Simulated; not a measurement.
**PdSiH3+ (singlet): trial inputs and their diagnosis at distance Si2–H3 = 2.365 Å**

2 inputs are run for PdSiH3+ (singlet) as typed; the log has to tell whether the result can be used and what must change.

Program: an electronic-structure code, Gaussian basis. Level of theory: the settings change from run to run. These are calculated values, not measurements.

**1. The geometry**

The geometry derives from a PBE0/def2-TZVP stationary point (not a proven minimum). One bond is set to the value named and the two fragments are kept rigid. No spin-orbit coupling is included. Elements past krypton take def2 core potentials. Outer-core shells of the metal stay frozen.

5 atoms, charge 1, spin multiplicity 1.

Atoms are counted from 1 here; the program's logs count them from 0.

Bond lengths: Pd1–Si2 2.178 Å, Pd1–H5 1.643 Å, Si2–H4 1.477 Å, Si2–H5 1.719 Å. Angles: Si2–Pd1–H5 51.2°, Pd1–Si2–H4 122.5°, Pd1–Si2–H5 48.1°, H4–Si2–H5 115.7°, Pd1–H5–Si2 80.7°.

**2. Try 1**

Input file in.yaml:

```yaml
crystal:
  periodic: [false, false, false]
  atoms:
    - {symbol: Pd, position_ang: [-0.007789, 0.005450, 0.499273]}
    - {symbol: Si, position_ang: [-0.002232, 0.005450, -1.678349]}
    - {symbol: H, position_ang: [-0.239410, -1.975335, -2.948572]}
    - {symbol: H, position_ang: [-0.150375, 1.242659, -2.471737]}
    - {symbol: H, position_ang: [1.274315, 0.005450, -0.527770]}
basis:
  gaussian: {orbitals: def2-mTZVP}
total_charge: 1
magnetization: {spin_polarized: false, initial_magnetization: 1}
hamiltonian: {pseudopotentials: {relativity: scalar}}
correlation: {method: mp2, electrons: valence}
```

The run is started by

```bash
> dft run in.yaml --threads 1 --pin off --events-out ev --progress --plain --max-ram 2393MiB
```

The log of the run:

```text
Error: a molecule whose nuclei and cores have a total charge of 35 cannot have a net charge of 1 together with 1 unpaired electrons
```

Wall time 0.03 s (1 thread of Intel Xeon Platinum 8488C, shared host).

What is wrong: The run was refused. The number of unpaired electrons doesn't fit the electron count. Cure: make charge and initial_magnetization agree. The input holds other settings too (relativity set).

**3. Try 2**

Input file in.yaml:

```yaml
crystal:
  periodic: [false, false, false]
  atoms:
    - {symbol: Pd, position_ang: [-0.007789, 0.005450, 0.499273]}
    - {symbol: Si, position_ang: [-0.002232, 0.005450, -1.678349]}
    - {symbol: H, position_ang: [-0.239410, -1.975335, -2.948572]}
    - {symbol: H, position_ang: [-0.150375, 1.242659, -2.471737]}
    - {symbol: H, position_ang: [1.274315, 0.005450, -0.527770]}
basis:
  gaussian: {orbitals: def2-SVP}
total_charge: 1
magnetization: {spin_polarized: false}
correlation: {method: dmrg, electrons: outside_noble_gas}
```

Same command.

The log of the run:

```text
Error: YAML parse error: error: line 13 column 23: unknown variant `dmrg`, expected one of mp2, rpa, ccsd, ccsd_t, bccd, bccd_t, ccsdt, ccsdt_q, ccsdt_q_b, ccsdtq, fci, sc_nevpt2, fic_nevpt4_sd, fic_mrcisd_q, fic_mrcisd_q_relaxed
  --> <input>:13:23
   |
11 | total_charge: 1
12 | magnetization: {spin_polarized: false}
13 | correlation: {method: dmrg, electrons: outside_noble_gas}
   |                       ^ unknown variant `dmrg`, expected one of mp2, rpa, ccsd, ccsd_t, bccd, bccd_t, ccsdt, ccsdt_q, ccsdt_q_b, ccsdtq, fci, sc_nevpt2, fic_nevpt4_sd, fic_mrcisd_q, fic_mrcisd_q_relaxed
```

Wall time 0.03 s (1 thread of Intel Xeon Platinum 8488C, shared host).

What is wrong: The run was refused. The method's name isn't one that the program knows. To mend it, name one from the list in the message.

**4. Summary**

```
try                   level    ended                                                            cause    time
  1  MP2 on ROHF/def2-mTZVP  refused  the number of unpaired electrons doesn't fit the electron count  0.03 s
  2         'dmrg'/def2-SVP  refused               the method's name isn't one that the program knows  0.03 s
```

2 refused.
